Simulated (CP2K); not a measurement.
# CH6BIn (SMILES C[BH][InH2]): GFN2-xTB

What is the energy difference between two shapes of CH6BIn at GFN2-xTB? 

The results are computed with CP2K 2026.2.

1 further run of the same task is left out (set aside as unsound or not needed).

**1. The system as given**

CH6BIn: 9 atoms, total charge 0, spin state singlet. SMILES: `C[BH][InH2]`. Geometry: a GFN2-xTB relaxation, a rough one for these elements and not checked as a minimum.

Bond lengths: C1–B2 1.555 Å, B2–In3 2.305 Å, C1–H4 1.090 Å, C1–H5 1.096 Å, C1–H6 1.094 Å, B2–H7 1.173 Å, In3–H8 1.766 Å, In3–H9 1.770 Å. Some angles: C1–B2–In3 115.5°, C1–B2–H7 121.3°, In3–B2–H7 123.1°, B2–C1–H4 115.6°, B2–C1–H5 106.1°, B2–C1–H6 113.8°, B2–In3–H8 121.9°, B2–In3–H9 129.7°, H4–C1–H5 106.2°, H4–C1–H6 108.7°.

**2. Energy and gradient at GFN2-xTB**

run.inp

```
&GLOBAL
 PROJECT_NAME run
 RUN_TYPE ENERGY_FORCE
 PRINT_LEVEL MEDIUM
&END GLOBAL

&FORCE_EVAL
 METHOD QUICKSTEP
 &DFT
  CHARGE 0
  MULTIPLICITY 1
  &QS
   METHOD XTB
   EPS_DEFAULT 1.0E-10
   &XTB
    GFN_TYPE TBLITE
    &TBLITE
     METHOD GFN2
    &END TBLITE
    CHECK_ATOMIC_CHARGES F
   &END XTB
  &END QS
  &POISSON
   PERIODIC NONE
   POISSON_SOLVER ANALYTIC
  &END POISSON
  &SCF
   SCF_GUESS ATOMIC
   EPS_SCF 1.0E-06
   MAX_SCF 150
   ADDED_MOS 4
   &DIAGONALIZATION
    ALGORITHM STANDARD
   &END DIAGONALIZATION
   &MIXING
    METHOD DIRECT_P_MIXING
    ALPHA 0.4
   &END MIXING
  &END SCF
  &PRINT
   &MOMENTS
    PERIODIC F
    REFERENCE COM
    MAX_MOMENT 1
   &END MOMENTS
   &MO ON
    ENERGIES T
    OCCUPATION_NUMBERS T
    NDIGITS 6
    &EACH
     QS_SCF 0
    &END EACH
    ADD_LAST NUMERIC
   &END MO
   &HIRSHFELD OFF
   &END HIRSHFELD
  &END PRINT
 &END DFT
 &SUBSYS
  &CELL
   ABC [angstrom] 10.5 12.1 12.6
   PERIODIC NONE
  &END CELL
  &COORD
   C     -0.464690     0.676760    -1.197540
   B     -0.419280     0.675140     0.356710
   In     0.671650    -1.115280     1.314320
   H     -1.294540     1.223630    -1.644250
   H      0.448700     1.185580    -1.527310
   H     -0.422530    -0.321930    -1.641800
   H     -0.864720     1.562450     0.981010
   H      1.106740    -2.551240     0.382500
   H      1.238670    -1.335120     2.976350
  &END COORD
  &TOPOLOGY
   &CENTER_COORDINATES
   &END CENTER_COORDINATES
  &END TOPOLOGY
 &END SUBSYS
 &PRINT
  &FORCES ON
  &END FORCES
 &END PRINT
&END FORCE_EVAL
```

On the command line:

```bash
OMP_NUM_THREADS=1 cp2k.psmp -i run.inp > run.out 2>&1
```

Output (excerpt; [...] marks lines left out):

```text
CP2K| version string:                                       CP2K version 2026.2
[...]
 GLOBAL| Method name                                                        CP2K
[...]
 GLOBAL| Run type                                                   ENERGY_FORCE
[...]
                             - Atoms:                                          9
[...]
                             - Spherical basis functions:                     23
[...]
 Number of electrons:                                                         16
[...]
  *** SCF run converged in    21 steps ***
[...]
  Fermi energy:                                                -0.32538157777101
[...]
 TB_DIPOLE| Moment [Debye]         -1.44511309       2.67302018      -1.96777920
 TB_DIPOLE| Derivative [a.u.]       0.00000000       0.00000000       0.00000000
[...]
 ENERGY| Total FORCE_EVAL ( QS ) energy [hartree]             -7.566902841620901
 FORCES| Atomic forces [hartree/bohr]
 FORCES|   Atom     x               y               z               |f|
 FORCES|      1 -3.92537938E-04 -6.95163944E-05 -1.31732361E-04   4.19847564E-04
 FORCES|      2 -1.07726906E-04  6.12775548E-05  3.66241455E-04   3.86643025E-04
 FORCES|      3  7.11122859E-05  4.48242984E-06 -1.20615263E-04   1.40089582E-04
 FORCES|      4  5.66406904E-05 -3.94432234E-06  2.85560531E-05   6.35544936E-05
 FORCES|      5  3.33183426E-04  1.30790884E-04 -1.21432835E-04   3.77972730E-04
 FORCES|      6 -1.49744095E-05 -1.06061151E-04 -3.44331904E-05   1.12511534E-04
 FORCES|      7  6.19134458E-05 -1.02826958E-05 -6.10001775E-05   8.75215988E-05
 FORCES|      8  3.50637591E-05  2.31833203E-05 -1.25883722E-06   4.20537538E-05
 FORCES|      9 -4.26743543E-05 -2.99296245E-05  7.56751556E-05   9.18891294E-05
 FORCES| Sum    -6.61295563E-17 -1.24696802E-16 -4.63767479E-17
 FORCES| Total atomic force                                       1.48570567E-16
[...]
```

It took 0.3 s on 1 thread of Arm Neoverse V1, shared host.

**3. The distorted shape, same level**

run.inp

```
&GLOBAL
  PROJECT_NAME run
  RUN_TYPE ENERGY_FORCE
  PRINT_LEVEL MEDIUM
&END GLOBAL
&FORCE_EVAL
  METHOD QUICKSTEP
  &DFT
    &QS
      METHOD XTB
      EPS_DEFAULT 1.0E-10
      &XTB
        GFN_TYPE TBLITE
        &TBLITE
          METHOD GFN2
        &END TBLITE
        CHECK_ATOMIC_CHARGES F
      &END XTB
    &END QS
    ! isolated system
    &POISSON
      PERIODIC NONE
      POISSON_SOLVER ANALYTIC
    &END POISSON
    ! self-consistent field
    &SCF
      SCF_GUESS ATOMIC
      EPS_SCF 1.0E-06
      MAX_SCF 150
      ADDED_MOS 4
      &DIAGONALIZATION
        ALGORITHM STANDARD
      &END DIAGONALIZATION
      &MIXING
        METHOD DIRECT_P_MIXING
        ALPHA 0.4
      &END MIXING
    &END SCF
    ! extra output
    &PRINT
      &MOMENTS
        PERIODIC F
        REFERENCE COM
        MAX_MOMENT 1
      &END MOMENTS
      &MO ON
        ENERGIES T
        OCCUPATION_NUMBERS T
        NDIGITS 6
        &EACH
          QS_SCF 0
        &END EACH
        ADD_LAST NUMERIC
      &END MO
      &HIRSHFELD OFF
      &END HIRSHFELD
    &END PRINT
  &END DFT
  ! atoms, cell and kinds
  &SUBSYS
    &CELL
      ABC 10.6 12.2 12.7
      PERIODIC NONE
    &END CELL
    &COORD
      C     -0.479370     0.606429    -1.243053
      B     -0.388987     0.626413     0.387171
      In     0.668920    -1.102548     1.292493
      H     -1.277322     1.278341    -1.685392
      H      0.474999     1.215787    -1.480951
      H     -0.486594    -0.312161    -1.652332
      H     -0.828231     1.611846     0.994580
      H      1.222230    -2.568223     0.400093
      H      1.281885    -1.262875     2.988470
    &END COORD
    &TOPOLOGY
      &CENTER_COORDINATES
      &END CENTER_COORDINATES
    &END TOPOLOGY
  &END SUBSYS
  &PRINT
    &FORCES ON
    &END FORCES
  &END PRINT
&END FORCE_EVAL
```

On the command line:

```bash
OMP_NUM_THREADS=1 cp2k.psmp -i run.inp -o run.out
```

Output (excerpt; [...] marks lines left out):

```text
CP2K| version string:                                       CP2K version 2026.2
[...]
 GLOBAL| Method name                                                        CP2K
[...]
 GLOBAL| Run type                                                   ENERGY_FORCE
[...]
                             - Atoms:                                          9
[...]
                             - Spherical basis functions:                     23
[...]
 Number of electrons:                                                         16
[...]
  *** SCF run converged in    20 steps ***
[...]
  Fermi energy:                                                -0.33372290167088
[...]
 TB_DIPOLE| Moment [Debye]         -1.62697067       2.59963154      -2.07483192
 TB_DIPOLE| Derivative [a.u.]       0.00000000       0.00000000       0.00000000
[...]
 ENERGY| Total FORCE_EVAL ( QS ) energy [hartree]             -7.552442620052553
 FORCES| Atomic forces [hartree/bohr]
 FORCES|   Atom     x               y               z               |f|
 FORCES|      1  5.84252469E-03  9.57814131E-02  4.69894181E-02   1.06846711E-01
 FORCES|      2 -1.94226048E-02  2.56175767E-02 -2.35747955E-02   3.98656343E-02
 FORCES|      3  1.09956572E-02 -1.33298948E-02  8.66506207E-03   1.93306459E-02
 FORCES|      4  1.22228926E-02 -1.79681440E-02  9.83321515E-03   2.38525769E-02
 FORCES|      5 -1.82970295E-02 -2.19886325E-02  1.51945762E-03   2.86459421E-02
 FORCES|      6  4.25929145E-03 -5.45577038E-02 -2.94773304E-02   6.21578443E-02
 FORCES|      7  9.53602552E-03 -1.89451239E-02 -1.08319453E-02   2.38156365E-02
 FORCES|      8 -2.62022368E-03  4.64757874E-03  1.85240309E-03   5.64773915E-03
 FORCES|      9 -2.51653344E-03  7.42930335E-04 -4.97548480E-03   5.62497422E-03
 FORCES| Sum    -1.66099773E-16  1.95156391E-17 -1.19695920E-16
 FORCES| Total atomic force                                       2.05662607E-16
[...]
```

It took 0.3 s on 1 thread of Arm Neoverse V1, shared host.

**4. Summary of results**

Level: GFN2-xTB.

| quantity | value |
| --- | --- |
| first shape: total energy | -7.56690 Eh |
| first shape: dipole moment (from atomic charges alone) | 3.62 D |
| first shape: HOMO energy | -10.05 eV |
| first shape: LUMO energy | -7.96 eV |
| first shape: HOMO–LUMO gap | 2.09 eV |
| first shape: largest force on an atom | 0.022 eV/Å |
| distorted shape: total energy | -7.55244 Eh |
| distorted shape: dipole moment (from atomic charges alone) | 3.70 D |
| distorted shape: HOMO energy | -10.19 eV |
| distorted shape: LUMO energy | -8.19 eV |
| distorted shape: HOMO–LUMO gap | 2.00 eV |
| distorted shape: largest force on an atom | 5.494 eV/Å |
| energy change with the atoms displaced | 0.393 eV |

In words: With the atoms displaced the energy rises by 0.39 eV (38.0 kJ/mol). The dipole (first shape) comes from point charges on the atoms alone, without atomic dipoles, so it is partial. The dipole (distorted shape) comes from point charges on the atoms alone, without atomic dipoles, so it is partial.
